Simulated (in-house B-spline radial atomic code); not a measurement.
# Hs⁹⁺: excited configurations

How much energy does it take to promote electrons of Hs⁹⁺ to other shells? Each configuration is solved by itself and compared with the reference.

Method: scalar-relativistic (spin-free one-electron X2C) TPSS, spin-polarised, spherical fractional occupations, Fermi nucleus, basis-set limit. Code: in-house B-spline radial atomic code version 1.

## (1) The system

```
element       : hassium (Z = 108)
charge        : +9
electrons     : 99
configuration : [Rn] 5f13
Hamiltonian   : scalar-relativistic (X2C)
nucleus       : Fermi, rms radius 5.967 fm
```

The outer shells:

[Rn] 5f13
```
[Rn] core
5f [↑↓][↑↓][↑↓][↑↓][↑↓][↑↓][↑ ]
```

Where spins are not typed, each open shell is filled with up spins first.

The run's settings:

```ini
Z = 108
electrons = 99.0
configuration = [Rn] 5f13
hamiltonian = x2c
method = tpss,tpss
spin_polarised = True
nucleus = fermi
rms_radius = 5.966643181944908
mass_number = 269
atomic_mass = 269.133649
speed_of_light = 137.035999084
```

The reference is known from an earlier run: -42593.203980 hartree in all. Up to eight levels, counted from the top:

| orbital | occupation | energy (eV) | <r> (bohr) |
| --- | --- | --- | --- |
| 5d up | 5 | -349.05 | 0.6347 |
| 5d down | 5 | -348.19 | 0.6347 |
| 6s up | 1 | -230.05 | 1.001 |
| 6s down | 1 | -229.43 | 1.002 |
| 5f up | 7 | -172.09 | 0.7746 |
| 5f down | 6 | -171.26 | 0.7755 |
| 6p up | 3 | -169.38 | 1.193 |
| 6p down | 3 | -168.98 | 1.195 |

## (2) Configuration [Xe] 4f14 5d9 5f13 6s2 6p6 7f1

Settings: those of step 1 with these lines changed.

```diff
@@ -2,3 +2,3 @@
 electrons = 99.0
-configuration = [Rn] 5f13
+configuration = [Xe] 4f14 5d9 5f13 6s2 6p6 7f1
 hamiltonian = x2c
```

Results of the run (chosen fields of its result record, rounded):

```text
{
  "status": "converged",
  "scf [iteration, energy, orbital gradient]": [
    [1, -42581.7882683, 0.148],
    [2, -42581.7944667, 0.00246],
    [3, -42581.7945299, 0.000687],
    [4, -42581.7945306, 0.000293],
    [5, -42581.7945308, 3.84e-05],
    [6, -42581.7945308, 1.29e-05],
    [7, -42581.7945308, 7.84e-06],
    [8, -42581.7945308, 1.37e-06],
    [9, -42581.7945308, 5.88e-07]
  ],
  "energy [hartree]": {"total": -42581.7945308, "kinetic": 58534.0873973, "nuclear": -115366.633885, "coulomb": 14908.7423712, "xc": -657.990413887},
  "orbitals [hartree, bohr; first row names the columns]": [
    ["name", "occ", "eps", "<r>"],
    ["1s up", 1.0, -6369.2776, 0.009469],
    ["1s down", 1.0, -6369.2777, 0.009469],
    ["2s up", 1.0, -1276.9993, 0.042849],
    ["2s down", 1.0, -1276.9883, 0.042849],
    ["2p up", 3.0, -1000.1786, 0.042417],
    ["2p down", 3.0, -1000.1678, 0.042417],
    ["3s up", 1.0, -342.8852, 0.11376],
    ["3s down", 1.0, -342.87168, 0.11376],
    ["3p up", 3.0, -268.32754, 0.12134],
    ["3p down", 3.0, -268.31194, 0.12134],
    ["3d up", 5.0, -213.43146, 0.11314],
    ["3d down", 5.0, -213.41298, 0.11313],
    ["4s up", 1.0, -99.870877, 0.24458],
    ["4s down", 1.0, -99.854148, 0.2446],
    ["4p up", 3.0, -75.542382, 0.26947],
    ["4p down", 3.0, -75.529707, 0.26947],
    ["4d up", 5.0, -54.923581, 0.28062],
    ["4d down", 5.0, -54.907918, 0.2806],
    ["5s up", 1.0, -28.943668, 0.48779],
    ["5s down", 1.0, -28.877825, 0.4875],
    ["5p up", 3.0, -20.881711, 0.55439],
    ["5p down", 3.0, -20.804567, 0.55427],
    ["4f up", 7.0, -36.157857, 0.26805],
    ["4f down", 7.0, -36.136937, 0.26801],
    ["5d up", 5.0, -13.546741, 0.63087],
    ["5d down", 4.0, -13.469377, 0.63126],
    ["5f up", 7.0, -6.9751244, 0.7589],
    ["5f down", 6.0, -6.9091774, 0.76126],
    ["6s up", 1.0, -8.9856758, 0.98746],
    ["6s down", 1.0, -8.9480592, 0.98925],
    ["6p up", 3.0, -6.6762755, 1.1695],
    ["6p down", 3.0, -6.6500933, 1.1717],
    ["7f up", 1.0, -1.7962316, 3.4659]
  ],
  "sum_r [bohr^k]": {"-1": 1153.433, "1": 43.43746, "2": 43.08708},
  "energy_minus_base [hartree]": 11.4094488
}
```

Wall time 0.23 s (1 thread, shared host).

energy_minus_base is the energy less that of the reference run. Meta-GGA runs start from a PBE run whose iterations are not counted.

## (3) [Xe] 4f14 5d10 5f13 6s2 6p5 7s1

Settings: those of step 2 with these lines changed.

```diff
@@ -2,3 +2,3 @@
 electrons = 99.0
-configuration = [Xe] 4f14 5d9 5f13 6s2 6p6 7f1
+configuration = [Xe] 4f14 5d10 5f13 6s2 6p5 7s1
 hamiltonian = x2c
```

Results of the run:

```text
{
  "status": "converged",
  "scf [iteration, energy, orbital gradient]": [
    [1, -42590.7195336, 0.148],
    [2, -42590.7256849, 0.00239],
    [3, -42590.7257402, 0.000704],
    [4, -42590.7257408, 0.000303],
    [5, -42590.7257409, 4.09e-05],
    [6, -42590.7257409, 1.3e-05],
    [7, -42590.7257409, 7.87e-06],
    [8, -42590.7257409, 1.38e-06],
    [9, -42590.7257409, 5.84e-07]
  ],
  "energy [hartree]": {"total": -42590.7257409, "kinetic": 58543.0963423, "nuclear": -115436.630839, "coulomb": 14961.7391886, "xc": -658.930432986},
  "orbitals [hartree, bohr; first row names the columns]": [
    ["name", "occ", "eps", "<r>"],
    ["1s up", 1.0, -6368.6357, 0.009469],
    ["1s down", 1.0, -6368.629, 0.009469],
    ["2s up", 1.0, -1276.3371, 0.04285],
    ["2s down", 1.0, -1276.3343, 0.04285],
    ["2p up", 3.0, -999.51735, 0.042417],
    ["2p down", 3.0, -999.51368, 0.042417],
    ["3s up", 1.0, -342.26938, 0.11376],
    ["3s down", 1.0, -342.25904, 0.11376],
    ["3p up", 3.0, -267.71368, 0.12135],
    ["3p down", 3.0, -267.70204, 0.12134],
    ["3d up", 5.0, -212.81014, 0.11314],
    ["3d down", 5.0, -212.79994, 0.11314],
    ["4s up", 1.0, -99.277532, 0.24461],
    ["4s down", 1.0, -99.26908, 0.24462],
    ["4p up", 3.0, -74.954089, 0.26951],
    ["4p down", 3.0, -74.947073, 0.26951],
    ["4d up", 5.0, -54.335785, 0.28069],
    ["4d down", 5.0, -54.327193, 0.28068],
    ["5s up", 1.0, -28.393327, 0.48841],
    ["5s down", 1.0, -28.3637, 0.48832],
    ["5p up", 3.0, -20.355903, 0.5559],
    ["5p down", 3.0, -20.322002, 0.55568],
    ["4f up", 7.0, -35.570726, 0.26815],
    ["4f down", 7.0, -35.558044, 0.26813],
    ["5d up", 5.0, -13.057773, 0.63456],
    ["5d down", 5.0, -13.01723, 0.634],
    ["5f up", 7.0, -6.5489782, 0.77225],
    ["5f down", 6.0, -6.4975518, 0.77048],
    ["6s up", 1.0, -8.6667931, 0.99753],
    ["6s down", 1.0, -8.5995434, 0.99606],
    ["6p up", 3.0, -6.4158875, 1.1871],
    ["6p down", 2.0, -6.3413081, 1.185],
    ["7s up", 1.0, -3.863917, 1.9193]
  ],
  "sum_r [bohr^k]": {"-1": 1154.088, "1": 41.64048, "2": 33.23253},
  "energy_minus_base [hartree]": 2.47823864
}
```

Wall time 0.22 s (1 thread, shared host).

## (4) [Xe] 4f14 5d10 5f13 6s2 6p5 6f1

Settings: those of step 3 with these lines changed.

```diff
@@ -2,3 +2,3 @@
 electrons = 99.0
-configuration = [Xe] 4f14 5d10 5f13 6s2 6p5 7s1
+configuration = [Xe] 4f14 5d10 5f13 6s2 6p5 6f1
 hamiltonian = x2c
```

Results of the run:

```text
{
  "status": "converged",
  "scf [iteration, energy, orbital gradient]": [
    [1, -42589.5672002, 0.148],
    [2, -42589.5734334, 0.00238],
    [3, -42589.5734865, 0.000707],
    [4, -42589.5734872, 0.000303],
    [5, -42589.5734873, 4.15e-05],
    [6, -42589.5734873, 1.3e-05],
    [7, -42589.5734873, 7.89e-06],
    [8, -42589.5734873, 1.37e-06],
    [9, -42589.5734873, 5.8e-07]
  ],
  "energy [hartree]": {"total": -42589.5734873, "kinetic": 58539.9220877, "nuclear": -115430.199087, "coulomb": 14959.5913618, "xc": -658.887849561},
  "orbitals [hartree, bohr; first row names the columns]": [
    ["name", "occ", "eps", "<r>"],
    ["1s up", 1.0, -6368.676, 0.009469],
    ["1s down", 1.0, -6368.6723, 0.009469],
    ["2s up", 1.0, -1276.3647, 0.042849],
    ["2s down", 1.0, -1276.3631, 0.042849],
    ["2p up", 3.0, -999.54478, 0.042417],
    ["2p down", 3.0, -999.54195, 0.042417],
    ["3s up", 1.0, -342.28934, 0.11376],
    ["3s down", 1.0, -342.27869, 0.11376],
    ["3p up", 3.0, -267.73366, 0.12135],
    ["3p down", 3.0, -267.72142, 0.12134],
    ["3d up", 5.0, -212.82986, 0.11314],
    ["3d down", 5.0, -212.81932, 0.11314],
    ["4s up", 1.0, -99.297912, 0.24461],
    ["4s down", 1.0, -99.289777, 0.24462],
    ["4p up", 3.0, -74.974485, 0.26951],
    ["4p down", 3.0, -74.96805, 0.26951],
    ["4d up", 5.0, -54.356012, 0.28069],
    ["4d down", 5.0, -54.348102, 0.28068],
    ["5s up", 1.0, -28.415799, 0.48843],
    ["5s down", 1.0, -28.384533, 0.48833],
    ["5p up", 3.0, -20.378982, 0.55588],
    ["5p down", 3.0, -20.343512, 0.55572],
    ["4f up", 7.0, -35.590436, 0.26815],
    ["4f down", 7.0, -35.577933, 0.26814],
    ["5d up", 5.0, -13.080043, 0.6345],
    ["5d down", 5.0, -13.039505, 0.63404],
    ["5f up", 7.0, -6.5700933, 0.77208],
    ["5f down", 6.0, -6.5197531, 0.77032],
    ["6s up", 1.0, -8.6862751, 0.99748],
    ["6s down", 1.0, -8.6210667, 0.99568],
    ["6p up", 3.0, -6.4350897, 1.1858],
    ["6p down", 2.0, -6.360047, 1.1842],
    ["6f up", 1.0, -2.7128985, 2.0355]
  ],
  "sum_r [bohr^k]": {"-1": 1154.02, "1": 41.74839, "2": 33.77585},
  "energy_minus_base [hartree]": 3.63049224
}
```

It took 0.23 s on 1 thread, shared host.

## (5) Run with [Rn] 5f12 6d1

Settings: those of step 4 with these lines changed.

```diff
@@ -2,3 +2,3 @@
 electrons = 99.0
-configuration = [Xe] 4f14 5d10 5f13 6s2 6p5 6f1
+configuration = [Rn] 5f12 6d1
 hamiltonian = x2c
```

Results of the run:

```text
{
  "status": "converged",
  "scf [iteration, energy, orbital gradient]": [
    [1, -42591.0428925, 0.148],
    [2, -42591.0492072, 0.00235],
    [3, -42591.0492662, 0.000687],
    [4, -42591.0492667, 0.000295],
    [5, -42591.0492668, 3.74e-05],
    [6, -42591.0492669, 1.28e-05],
    [7, -42591.0492669, 7.83e-06],
    [8, -42591.0492669, 1.4e-06],
    [9, -42591.0492669, 5.77e-07]
  ],
  "energy [hartree]": {"total": -42591.0492668, "kinetic": 58543.7267681, "nuclear": -115428.375733, "coulomb": 14952.3318572, "xc": -658.73215903},
  "orbitals [hartree, bohr; first row names the columns]": [
    ["name", "occ", "eps", "<r>"],
    ["1s up", 1.0, -6368.699, 0.009469],
    ["1s down", 1.0, -6368.6992, 0.009469],
    ["2s up", 1.0, -1276.4308, 0.04285],
    ["2s down", 1.0, -1276.4286, 0.04285],
    ["2p up", 3.0, -999.60964, 0.042418],
    ["2p down", 3.0, -999.60739, 0.042418],
    ["3s up", 1.0, -342.40581, 0.11377],
    ["3s down", 1.0, -342.38939, 0.11376],
    ["3p up", 3.0, -267.851, 0.12135],
    ["3p down", 3.0, -267.83175, 0.12135],
    ["3d up", 5.0, -212.94637, 0.11315],
    ["3d down", 5.0, -212.92934, 0.11314],
    ["4s up", 1.0, -99.406523, 0.2446],
    ["4s down", 1.0, -99.394671, 0.24461],
    ["4p up", 3.0, -75.079953, 0.2695],
    ["4p down", 3.0, -75.071344, 0.2695],
    ["4d up", 5.0, -54.461537, 0.28068],
    ["4d down", 5.0, -54.450671, 0.28066],
    ["5s up", 1.0, -28.515157, 0.48814],
    ["5s down", 1.0, -28.464506, 0.48788],
    ["5p up", 3.0, -20.46646, 0.55508],
    ["5p down", 3.0, -20.404862, 0.55482],
    ["4f up", 7.0, -35.703045, 0.2681],
    ["4f down", 7.0, -35.684075, 0.26808],
    ["5d up", 5.0, -13.147663, 0.63247],
    ["5d down", 5.0, -13.07965, 0.63227],
    ["6s up", 1.0, -8.6629897, 0.99376],
    ["6s down", 1.0, -8.5988118, 0.99383],
    ["6p up", 3.0, -6.392536, 1.1817],
    ["6p down", 3.0, -6.3295518, 1.1824],
    ["5f up", 7.0, -6.6053509, 0.76533],
    ["5f down", 5.0, -6.5344797, 0.76553],
    ["6d up", 1.0, -4.3193033, 1.472]
  ],
  "sum_r [bohr^k]": {"-1": 1154.003, "1": 41.47853, "2": 32.20226},
  "energy_minus_base [hartree]": 2.15471273
}
```

Run time: 0.23 s. Hardware: 1 thread, shared host.

## (6) Configuration [Rn] 5f12 7s1

Settings: those of step 5 with these lines changed.

```diff
@@ -2,3 +2,3 @@
 electrons = 99.0
-configuration = [Rn] 5f12 6d1
+configuration = [Rn] 5f12 7s1
 hamiltonian = x2c
```

Results of the run:

```text
{
  "status": "converged",
  "scf [iteration, energy, orbital gradient]": [
    [1, -42590.5319673, 0.148],
    [2, -42590.5381207, 0.00236],
    [3, -42590.5381819, 0.000693],
    [4, -42590.5381824, 0.000297],
    [5, -42590.5381825, 3.66e-05],
    [6, -42590.5381825, 1.28e-05],
    [7, -42590.5381825, 7.8e-06],
    [8, -42590.5381825, 1.45e-06],
    [9, -42590.5381825, 6.13e-07]
  ],
  "energy [hartree]": {"total": -42590.5381825, "kinetic": 58545.3007122, "nuclear": -115417.370595, "coulomb": 14940.0185171, "xc": -658.486817049},
  "orbitals [hartree, bohr; first row names the columns]": [
    ["name", "occ", "eps", "<r>"],
    ["1s up", 1.0, -6368.822, 0.009469],
    ["1s down", 1.0, -6368.8191, 0.009469],
    ["2s up", 1.0, -1276.5645, 0.04285],
    ["2s down", 1.0, -1276.5631, 0.04285],
    ["2p up", 3.0, -999.74372, 0.042418],
    ["2p down", 3.0, -999.74243, 0.042418],
    ["3s up", 1.0, -342.53654, 0.11377],
    ["3s down", 1.0, -342.51991, 0.11376],
    ["3p up", 3.0, -267.98142, 0.12135],
    ["3p down", 3.0, -267.96213, 0.12135],
    ["3d up", 5.0, -213.07744, 0.11315],
    ["3d down", 5.0, -213.06115, 0.11314],
    ["4s up", 1.0, -99.533619, 0.2446],
    ["4s down", 1.0, -99.522405, 0.24461],
    ["4p up", 3.0, -75.206951, 0.26949],
    ["4p down", 3.0, -75.198572, 0.26949],
    ["4d up", 5.0, -54.588526, 0.28067],
    ["4d down", 5.0, -54.578023, 0.28065],
    ["5s up", 1.0, -28.636347, 0.48813],
    ["5s down", 1.0, -28.588829, 0.48785],
    ["5p up", 3.0, -20.587498, 0.55511],
    ["5p down", 3.0, -20.52793, 0.55477],
    ["4f up", 7.0, -35.829933, 0.26809],
    ["4f down", 7.0, -35.811318, 0.26807],
    ["5d up", 5.0, -13.269239, 0.63236],
    ["5d down", 5.0, -13.201726, 0.63218],
    ["6s up", 1.0, -8.7686973, 0.99107],
    ["6s down", 1.0, -8.7149793, 0.99227],
    ["6p up", 3.0, -6.4804183, 1.1784],
    ["6p down", 3.0, -6.4350087, 1.1777],
    ["5f up", 7.0, -6.7222175, 0.76362],
    ["5f down", 5.0, -6.6543118, 0.76457],
    ["7s up", 1.0, -3.8838562, 1.9105]
  ],
  "sum_r [bohr^k]": {"-1": 1153.91, "1": 41.87071, "2": 33.70973},
  "energy_minus_base [hartree]": 2.66579709
}
```

It took 0.28 s on 1 thread, shared host.

Radial density 4πr²n(r) and radial functions P(r) = rR(r):

| r (bohr) | 4πr²n | 5f down | 7s up |
| --- | --- | --- | --- |
| 0.00138 | 118.7 | 0.0000 | 0.1143 |
| 0.00216 | 154.9 | 0.0000 | 0.1262 |
| 0.00337 | 183.0 | 0.0000 | 0.1277 |
| 0.00527 | 187.9 | 0.0001 | 0.1090 |
| 0.00824 | 163.5 | 0.0003 | 0.0579 |
| 0.0129 | 141.3 | 0.0012 | -0.0292 |
| 0.0201 | 176.1 | 0.0054 | -0.1227 |
| 0.0315 | 224.7 | 0.0228 | -0.1387 |
| 0.0492 | 183.7 | 0.0837 | 0.0112 |
| 0.0769 | 201.6 | 0.2508 | 0.1963 |
| 0.120 | 192.4 | 0.5479 | 0.0327 |
| 0.188 | 156.0 | 0.7179 | -0.2721 |
| 0.294 | 127.9 | 0.1959 | 0.1260 |
| 0.459 | 65.96 | -0.8708 | 0.2834 |
| 0.717 | 48.34 | -1.2565 | -0.4817 |
| 1.12 | 18.10 | -0.7087 | -0.0537 |
| 1.75 | 3.007 | -0.1667 | 0.8965 |
| 2.74 | 0.2362 | -0.0112 | 0.4653 |
| 4.28 | 0.001327 | -0.0001 | 0.0364 |
| 6.69 | 4.641e-08 | 0.0000 | 0.0002 |

Clear maxima of the radial density (full grid of the record): 0.0042, 0.032, 0.096, 0.23 bohr.

## (7) Energies above the reference

| net move | configuration | 2|M_S|+1 | energy above the reference (eV) | largest <r> (bohr) |
| --- | --- | --- | --- | --- |
| 5f → 6d | [Rn] 5f12 6d1 | 4 | 58.633 | 1.47 |
| 6p → 7s | [Xe] 4f14 5d10 5f13 6s2 6p5 7s1 | 4 | 67.436 | 1.92 |
| 5f → 7s | [Rn] 5f12 7s1 | 4 | 72.540 | 1.91 |
| 6p → 6f | [Xe] 4f14 5d10 5f13 6s2 6p5 6f1 | 4 | 98.791 | 2.04 |
| 5d → 7f | [Xe] 4f14 5d9 5f13 6s2 6p6 7f1 | 4 | 310.47 | 3.47 |

What this shows: At the bottom stands 5f → 6d (58.633 eV), at the top 5d → 7f (310.47 eV). 1 of them lies more than 60 % above minus the reference's highest level (168.98 eV), in the range where a state can decay by emitting an electron. The reference has 2|M_S|+1 = 2; 5 of the configurations differ from it in spin. These are spherical averages at the typed spins, not spectroscopic levels.
